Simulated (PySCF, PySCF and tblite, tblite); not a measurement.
**4-ethoxypyridine (C7H9NO): a path driven as rotation about a bond, and NMR exchange**

Aim: the barrier and rate of rotation about a bond in 4-ethoxypyridine (C7H9NO) (`CCOc1ccncc1`), and what it does to NMR lines.

Programs: PySCF 2.14.0 with density-fitted response routines of our own, and tblite 0.8.0. All values are computed, except where a source is named. Atoms count from 0 throughout.

## 1. The starting structure

18 atoms, charge 0, multiplicity 1; geometry from: force field or distance geometry start.

Bonds of the start (Å): C0–C1 1.52, C0–H10 1.09, C0–H11 1.08, C0–H9 1.10, C1–H12 1.11, C1–H13 1.09, C1–O2 1.42, C3–C4 1.38, C3–C8 1.39, C4–C5 1.39, C4–H14 1.08, C5–H15 1.07, C5–N6 1.35, C7–C8 1.38, C7–H16 1.09, C8–H17 1.08, N6–C7 1.36, O2–C3 1.38.

## 2. GFN2-xTB relaxation, start minimum

Job settings and geometry (Å):

```
{"job": {"xc": "GFN2-xTB", "basis": "xTB", "kind": "relax"}, "charge": 0, "multiplicity": 1}
C      2.564400    -0.162000    -0.726500
C      1.754700    -0.939600     0.292400
O      0.881300    -0.090200     1.021900
C     -0.387200     0.127400     0.519900
C     -0.886100    -0.331800    -0.680700
C     -2.200200    -0.014300    -1.019300
N     -3.019200     0.710400    -0.232200
C     -2.502400     1.140200     0.948100
C     -1.209700     0.868100     1.359600
H      1.900200     0.278400    -1.482800
H      3.083500     0.668700    -0.248400
H      3.283000    -0.806800    -1.220700
H      2.453000    -1.351400     1.051400
H      1.251900    -1.808700    -0.138600
H     -0.301700    -0.897100    -1.388900
H     -2.631300    -0.341200    -1.944900
H     -3.185400     1.719300     1.565800
H     -0.857600     1.236800     2.312100
```

Run with:

```sh
OMP_NUM_THREADS=1 python ens_run.py task.json out
```

This one command runs the whole study; its stages follow in the order run.

The program printed:

```text
step      E/eV     max force
  0    -722.45523    1.626
  1    -722.54139    0.548
  2    -722.55155    0.238
  3    -722.55748    0.174
  4    -722.56116    0.143
  5    -722.56267    0.132
  6    -722.56364    0.093
  7    -722.56418    0.054
  8    -722.56448    0.043
  9    -722.56468    0.043
 10    -722.56486    0.039
 11    -722.56503    0.027
 12    -722.56517    0.027
 13    -722.56528    0.026
 14    -722.56540    0.035
 15    -722.56552    0.032
 16    -722.56563    0.026
 17    -722.56574    0.031
 18    -722.56587    0.036
 19    -722.56605    0.039
 20    -722.56636    0.057
 21    -722.56680    0.070
 22    -722.56734    0.064
 23    -722.56790    0.071
 24    -722.56839    0.054
 25    -722.56880    0.055
 26    -722.56911    0.059
 27    -722.56940    0.052
 28    -722.56969    0.048
 29    -722.56997    0.045
 30    -722.57023    0.037
 31    -722.57042    0.033
 32    -722.57055    0.029
 33    -722.57061    0.017
 34    -722.57065    0.015
 35    -722.57069    0.015
 36    -722.57073    0.019
 37    -722.57077    0.014
 38    -722.57078    0.010
 39    -722.57080    0.011
 40    -722.57081    0.013
 41    -722.57082    0.011
 42    -722.57084    0.009
 43    -722.57085    0.010
 44    -722.57087    0.013
 45    -722.57089    0.018
 46    -722.57092    0.020
 47    -722.57094    0.015
 48    -722.57096    0.011
 49    -722.57098    0.011
 50    -722.57100    0.014
 51    -722.57102    0.012
 52    -722.57103    0.009
 53    -722.57104    0.007
 54    -722.57105    0.007
 55    -722.57106    0.009
 56    -722.57107    0.009
 57    -722.57108    0.010
 58    -722.57109    0.009
 59    -722.57110    0.008
 60    -722.57112    0.010
 61    -722.57114    0.011
 62    -722.57116    0.010
 63    -722.57118    0.010
 64    -722.57120    0.012
 65    -722.57122    0.014
 66    -722.57124    0.012
 67    -722.57126    0.008
 68    -722.57127    0.009
 69    -722.57127    0.007
 70    -722.57128    0.004
 71    -722.57128    0.003
 72    -722.57128    0.002
```

The energy fell by 0.116 eV, and the atoms moved 0.10 Å (root mean square).

## 3. Relaxed scan, rotation

Job settings and geometry (Å):

```
{"job": {"xc": "GFN2-xTB", "basis": "xTB", "coordinate": [["t", [4, 3, 2, 1], 0.5], ["t", [8, 3, 2, 1], 0.5]], "kind": "drive"}, "charge": 0, "multiplicity": 1}
C      2.469438    -0.117062    -0.740397
C      1.780329    -0.969162     0.320756
O      0.843877    -0.231493     1.084097
C     -0.370875     0.060315     0.567603
C     -0.869645    -0.366000    -0.661857
C     -2.152795     0.018780    -1.017578
N     -2.939611     0.768887    -0.269515
C     -2.463294     1.171993     0.899276
C     -1.204501     0.852696     1.364314
H      1.752139     0.257155    -1.467021
H      2.956641     0.733358    -0.270059
H      3.217881    -0.711513    -1.257008
H      2.514088    -1.314275     1.054447
H      1.303688    -1.847871    -0.130272
H     -0.295349    -0.981971    -1.334982
H     -2.570884    -0.296343    -1.965100
H     -3.132281     1.783819     1.489802
H     -0.847603     1.195004     2.321838
```

The program printed:

```text
point  coordinate     E/eV
  0    -71.500     -722.55672
  1    -56.700     -722.51487
  2    -41.900     -722.45325
  3    -26.700     -722.40525
  4    -11.600     -722.36008
  5      3.500     -722.33547
  6     18.500     -722.31089
  7     33.900     -722.32359
  8     49.300     -722.41340
  9     64.200     -722.51396
 10     79.000     -722.55549
 11     93.700     -722.56990
```

The highest point is number 6, 5.7 kcal/mol above the first.

## 4. Nudged elastic band, leg 1

The job, as its differences from that of step 3:

```diff
@@ -1,2 +1,2 @@
-{"job": {"xc": "GFN2-xTB", "basis": "xTB", "coordinate": [["t", [4, 3, 2, 1], 0.5], ["t", [8, 3, 2, 1], 0.5]], "kind": "drive"}, "charge": 0, "multiplicity": 1}
+{"job": {"xc": "GFN2-xTB", "basis": "xTB", "kind": "neb"}, "charge": 0, "multiplicity": 1}
 C      2.469438    -0.117062    -0.740397
```

The program printed:

```text
image   E - E0 / eV
  0       0.0000
  1       0.0898
  2       0.1940
  3       0.2516
  4       0.2357
  5       0.0972
  6       0.0000
```

The highest point is number 3, 5.8 kcal/mol above the first.

## 5. Saddle search, leg 1

Job settings and geometry (Å):

```
{"job": {"xc": "GFN2-xTB", "basis": "xTB", "kind": "saddle"}, "charge": 0, "multiplicity": 1}
C      2.399186     0.454320     0.090076
C      1.840653    -0.957382    -0.051853
O      0.632547    -1.202629     0.651715
C     -0.476733    -0.478695     0.285342
C     -1.498295    -1.097652    -0.431339
C     -2.641398    -0.367307    -0.714486
N     -2.811511     0.893345    -0.357605
C     -1.843680     1.475133     0.328022
C     -0.665131     0.841660     0.686077
H      1.762979     1.178578    -0.414045
H      2.487111     0.722441     1.140421
H      3.387244     0.491966    -0.360656
H      2.539911    -1.679383     0.378352
H      1.698966    -1.193425    -1.116845
H     -1.399351    -2.125315    -0.742804
H     -3.464823    -0.811306    -1.258335
H     -2.024528     2.504400     0.609238
H      0.076853     1.351251     1.278726
```

The program printed:

```text
step      E/eV     max force
  0    -722.31972   0.0250
  1    -722.32229   0.0785
  2    -722.32129   0.0205
  3    -722.32236   0.0341
  4    -722.32278   0.0445
  5    -722.32267   0.0435
  6    -722.32184   0.0439
  7    -722.32052   0.0404
  8    -722.31988   0.0598
  9    -722.32025   0.0088
 10    -722.32021   0.0061
 11    -722.32024   0.0030
lowest wavenumbers (cm-1): -55.1 82.9 128.3 249.8 275.4 311.1
```

Point group C1; 1 imaginary mode, 55i cm⁻¹, carried by C0, O2, C8, C5. Steps downhill from it reached both ends.

## 6. Shieldings, start: PBE0/pcSseg-1

Job settings and geometry (Å):

```
{"job": {"kind": "nmr", "xc": "PBE0", "basis": "pcSseg-1", "pop": false}, "charge": 0, "multiplicity": 1}
C      2.469438    -0.117062    -0.740397
C      1.780329    -0.969162     0.320756
O      0.843877    -0.231493     1.084097
C     -0.370875     0.060315     0.567603
C     -0.869645    -0.366000    -0.661857
C     -2.152795     0.018780    -1.017578
N     -2.939611     0.768887    -0.269515
C     -2.463294     1.171993     0.899276
C     -1.204501     0.852696     1.364314
H      1.752139     0.257155    -1.467021
H      2.956641     0.733358    -0.270059
H      3.217881    -0.711513    -1.257008
H      2.514088    -1.314275     1.054447
H      1.303688    -1.847871    -0.130272
H     -0.295349    -0.981971    -1.334982
H     -2.570884    -0.296343    -1.965100
H     -3.132281     1.783819     1.489802
H     -0.847603     1.195004     2.321838
```

The program printed:

```text
coarse grid: 15336 points
cycle   1  E = -401.4779932824  dE =  1.559e+00  |g| = 5.693e-01  |ddm| = 3.957e+00
cycle   2  E = -401.4414621387  dE =  3.653e-02  |g| = 7.393e-01  |ddm| = 1.242e+00
cycle   3  E = -401.5440479365  dE = -1.026e-01  |g| = 1.170e-01  |ddm| = 7.223e-01
cycle   4  E = -401.5465770505  dE = -2.529e-03  |g| = 4.343e-02  |ddm| = 1.166e-01
cycle   5  E = -401.5470008606  dE = -4.238e-04  |g| = 1.275e-02  |ddm| = 5.538e-02
cycle   6  E = -401.5470345960  dE = -3.374e-05  |g| = 5.877e-03  |ddm| = 1.780e-02
cycle   7  E = -401.5470420252  dE = -7.429e-06  |g| = 1.299e-03  |ddm| = 6.096e-03
final grid: 149008 points
cycle   8  E = -401.6096742062  dE = -4.178e-05  |g| = 1.312e-02  |ddm| = 4.975e-02
cycle   9  E = -401.6096248682  dE =  4.934e-05  |g| = 2.091e-02  |ddm| = 2.557e-02
cycle  10  E = -401.6097074746  dE = -8.261e-05  |g| = 2.254e-03  |ddm| = 1.748e-02
cycle  11  E = -401.6097087173  dE = -1.243e-06  |g| = 4.864e-04  |ddm| = 2.664e-03
cycle  12  E = -401.6097087653  dE = -4.805e-08  |g| = 2.296e-04  |ddm| = 7.131e-04
cycle  13  E = -401.6097087775  dE = -1.225e-08  |g| = 4.410e-05  |ddm| = 2.388e-04
cycle  14  E = -401.6097087779  dE = -3.542e-10  |g| = 1.874e-05  |ddm| = 4.824e-05
converged SCF energy = -401.6097087779

GIAO shielding tensors (ppm)
atom      isotropic    diamagn.    paramagn.     s11        s22        s33       span
  0 C      172.322     249.724     -77.403    153.149    177.544    186.272     33.123
  1 C      122.480     245.934    -123.454     86.369    114.414    166.656     80.287
  2 O      195.125     400.175    -205.050    106.492    201.497    277.386    170.894
  3 C       16.009     253.784    -237.775    -72.406      0.660    119.772    192.178
  4 C       78.103     261.744    -183.640    -13.131     67.743    179.697    192.828
  5 C       30.531     250.374    -219.843    -78.153     26.945    142.803    220.956
  6 N      -68.666     332.522    -401.188   -363.534   -151.603    309.138    672.672
  7 C       29.901     250.449    -220.548    -79.568     27.079    142.192    221.760
  8 C       67.632     256.333    -188.702    -26.749     66.350    163.294    190.042
  9 H       29.902      32.231      -2.329     24.413     31.353     33.940      9.527
 10 H       30.397      29.961       0.436     26.319     28.259     36.614     10.296
 11 H       30.829      28.323       2.506     26.995     27.479     38.013     11.018
 12 H       27.256      29.248      -1.992     22.002     27.212     32.554     10.553
 13 H       27.310      31.754      -4.444     24.296     26.328     31.307      7.011
 14 H       25.107      35.232     -10.125     21.395     23.561     30.365      8.970
 15 H       22.954      29.420      -6.466     18.848     22.555     27.458      8.611
 16 H       22.929      28.352      -5.423     18.984     22.759     27.043      8.059
 17 H       24.720      32.644      -7.924     21.508     23.431     29.221      7.713
```

It took 28 s on 1 thread of Arm Neoverse V1, shared host; peak memory 0.88 GiB.

In short: HOMO -7.17 eV, LUMO -0.38 eV; dipole 3.45 D.

## 7. Shieldings, saddle of leg 1: PBE0/pcSseg-1

Job settings and geometry (Å):

```
{"job": {"kind": "nmr", "xc": "PBE0", "basis": "pcSseg-1", "pop": false}, "charge": 0, "multiplicity": 1}
C      2.535744     0.419236     0.248757
C      1.825776    -0.870193    -0.152365
O      0.635494    -1.158103     0.565705
C     -0.498060    -0.456132     0.241460
C     -1.556609    -1.141965    -0.351093
C     -2.724018    -0.450200    -0.624019
N     -2.891213     0.833805    -0.357978
C     -1.890775     1.478142     0.215482
C     -0.678549     0.891420     0.542085
H      2.009808     1.295097    -0.122566
H      2.616179     0.479521     1.331587
H      3.536451     0.417425    -0.175973
H      2.470428    -1.725507     0.068556
H      1.613231    -0.861335    -1.230562
H     -1.454437    -2.190766    -0.580561
H     -3.568060    -0.945769    -1.085618
H     -2.071560     2.523459     0.430395
H      0.090170     1.461864     1.036709
```

The program printed:

```text
coarse grid: 15336 points
cycle   1  E = -401.4667997201  dE =  1.529e+00  |g| = 5.831e-01  |ddm| = 3.967e+00
cycle   2  E = -401.4281216592  dE =  3.868e-02  |g| = 7.618e-01  |ddm| = 1.268e+00
cycle   3  E = -401.5352547134  dE = -1.071e-01  |g| = 1.090e-01  |ddm| = 7.540e-01
cycle   4  E = -401.5373510461  dE = -2.096e-03  |g| = 4.460e-02  |ddm| = 1.135e-01
cycle   5  E = -401.5377894998  dE = -4.385e-04  |g| = 1.514e-02  |ddm| = 5.960e-02
cycle   6  E = -401.5378412537  dE = -5.175e-05  |g| = 5.319e-03  |ddm| = 2.000e-02
cycle   7  E = -401.5378473076  dE = -6.054e-06  |g| = 1.111e-03  |ddm| = 5.188e-03
final grid: 149008 points
cycle   8  E = -401.6018717556  dE = -4.723e-05  |g| = 1.262e-02  |ddm| = 4.587e-02
cycle   9  E = -401.6018349893  dE =  3.677e-05  |g| = 1.899e-02  |ddm| = 2.444e-02
cycle  10  E = -401.6019031811  dE = -6.819e-05  |g| = 1.920e-03  |ddm| = 1.579e-02
cycle  11  E = -401.6019040483  dE = -8.672e-07  |g| = 4.759e-04  |ddm| = 2.385e-03
cycle  12  E = -401.6019040946  dE = -4.634e-08  |g| = 2.235e-04  |ddm| = 6.771e-04
cycle  13  E = -401.6019041062  dE = -1.160e-08  |g| = 4.159e-05  |ddm| = 2.397e-04
cycle  14  E = -401.6019041065  dE = -3.267e-10  |g| = 1.630e-05  |ddm| = 4.726e-05
converged SCF energy = -401.6019041065

GIAO shielding tensors (ppm)
atom      isotropic    diamagn.    paramagn.     s11        s22        s33       span
  0 C      167.186     250.153     -82.967    148.879    169.498    183.181     34.302
  1 C      114.802     243.954    -129.151     78.006     98.936    167.465     89.460
  2 O      220.633     401.371    -180.738    174.015    202.337    285.548    111.533
  3 C       11.988     252.953    -240.965    -82.051     -0.364    118.379    200.430
  4 C       62.481     256.427    -193.946    -35.701     61.786    161.358    197.060
  5 C       28.934     251.341    -222.408    -80.680     25.246    142.235    222.915
  6 N      -82.676     332.394    -415.070   -395.596   -162.610    310.180    705.776
  7 C       30.591     251.168    -220.577    -78.098     27.241    142.628    220.726
  8 C       62.673     258.347    -195.674    -34.341     59.837    162.523    196.864
  9 H       29.847      32.579      -2.732     25.209     30.213     34.119      8.911
 10 H       30.051      30.416      -0.364     27.383     27.776     34.996      7.613
 11 H       30.648      28.206       2.443     26.345     27.805     37.796     11.452
 12 H       27.205      29.494      -2.290     21.493     27.717     32.404     10.910
 13 H       27.900      31.292      -3.392     22.574     28.915     32.210      9.635
 14 H       24.570      32.976      -8.406     21.628     22.900     29.181      7.553
 15 H       22.800      28.346      -5.546     18.874     22.523     27.003      8.129
 16 H       22.864      29.386      -6.522     18.829     22.410     27.354      8.526
 17 H       24.590      35.012     -10.422     20.792     23.064     29.915      9.123
```

It took 27 s on 1 thread of Arm Neoverse V1, shared host; peak memory 0.88 GiB.

In short: HOMO -7.39 eV, LUMO -0.58 eV; dipole 2.87 D.

## 8. Barriers, rates and exchange

Job settings and geometry (Å):

```
{"job": {"smiles": "CCOc1ccncc1", "charge": 0, "mult": 1, "motion": "rotation", "what": "aryl ether", "atoms": [3, 2], "drives": [{"terms": [["t", [4, 3, 2, 1], 0.5], ["t", [8, 3, 2, 1], 0.5]], "by": 180, "n": 12}], "study": "path", "level": {"kind": "nmr", "xc": "PBE0", "basis": "pcSseg-1"}, "fields": [360, 400, 500], "first": 1, "seed": 98, "kind": "path"}, "charge": 0, "multiplicity": 1}
C      2.469438    -0.117062    -0.740397
C      1.780329    -0.969162     0.320756
O      0.843877    -0.231493     1.084097
C     -0.370875     0.060315     0.567603
C     -0.869645    -0.366000    -0.661857
C     -2.152795     0.018780    -1.017578
N     -2.939611     0.768887    -0.269515
C     -2.463294     1.171993     0.899276
C     -1.204501     0.852696     1.364314
H      1.752139     0.257155    -1.467021
H      2.956641     0.733358    -0.270059
H      3.217881    -0.711513    -1.257008
H      2.514088    -1.314275     1.054447
H      1.303688    -1.847871    -0.130272
H     -0.295349    -0.981971    -1.334982
H     -2.570884    -0.296343    -1.965100
H     -3.132281     1.783819     1.489802
H     -0.847603     1.195004     2.321838
```

The program printed:

```text
stationary points (kcal/mol above the start)
  n  kind          group   xTB      DFT    lowest mode
  0  minimum      C1       0.00     0.00      64.6
  1  saddle       C1       5.79     4.88     -55.1
  2  minimum      C1       0.00     0.00      64.7

GFN2-xTB energies: T/K, barrier G, reaction G (kcal/mol), k forward, k back (1/s)
 150.00     5.54     0.01   5.21e+04   5.36e+04
 200.00     5.63     0.01   5.89e+06   6.02e+06
 250.00     5.73     0.01   1.02e+08   1.04e+08
 298.15     5.84     0.01   6.52e+08   6.64e+08
 350.00     5.97     0.01   2.74e+09   2.78e+09
 400.00     6.10     0.01    7.7e+09   7.82e+09
 500.00     6.40     0.01   3.32e+10   3.36e+10

PBE0/pcSseg-1 + D3(BJ) energies: T/K, barrier G, reaction G (kcal/mol), k forward, k back (1/s)
 150.00     4.64     0.01    1.1e+06   1.13e+06
 200.00     4.72     0.01    5.8e+07   5.93e+07
 250.00     4.82     0.01   6.37e+08   6.49e+08
 298.15     4.93     0.01   3.03e+09   3.08e+09
 350.00     5.06     0.01   1.01e+10   1.03e+10
 400.00     5.20     0.01   2.42e+10   2.45e+10
 500.00     5.49     0.01   8.28e+10   8.39e+10
```

Barriers by level (kcal/mol; entropies in cal/(mol K)). Zero-point and thermal terms come from xTB in every row. ΔG‡ leaves symmetry out; the rate counts equivalent paths (a factor of 2); effective ΔG‡, where given, is the barrier that would give that rate by Eyring's equation alone:

```tsv
level	ΔE‡	with zero-point	ΔH‡	ΔS‡	ΔG‡ (298 K)	ΔE of reaction	k at 298 K (1/s)	effective ΔG‡
GFN2-xTB	5.79	5.42	5.00	-2.8	5.84	0.00	6.5e+08	5.43
PBE0/pcSseg-1 + D3(BJ)	4.88	4.52	4.09	-2.8	4.93	0.00	3e+09	4.52
```

Sites that the driver pairs across this motion, and where their lines would merge (no couplings; faster rotations or exchange between molecules can average them sooner):

```tsv
nucleus	sites: shielding (ppm)	proton frequency (MHz)	spread (Hz)	coalescence (K)	lines at 298 K
¹³C	C4: 78.1; C8: 67.6	360	948	107	1
¹³C	C4: 78.1; C8: 67.6	400	1053	108	1
¹³C	C4: 78.1; C8: 67.6	500	1317	109	1
¹H	H14: 25.11; H17: 24.72	360	139	99	1
¹H	H14: 25.11; H17: 24.72	400	155	99	1
¹H	H14: 25.11; H17: 24.72	500	194	100	1
¹³C	C5: 30.5; C7: 29.9	360	57	95	1
¹³C	C5: 30.5; C7: 29.9	400	63	96	1
¹³C	C5: 30.5; C7: 29.9	500	79	96	1
```

(Continued in part 2 of 2.)
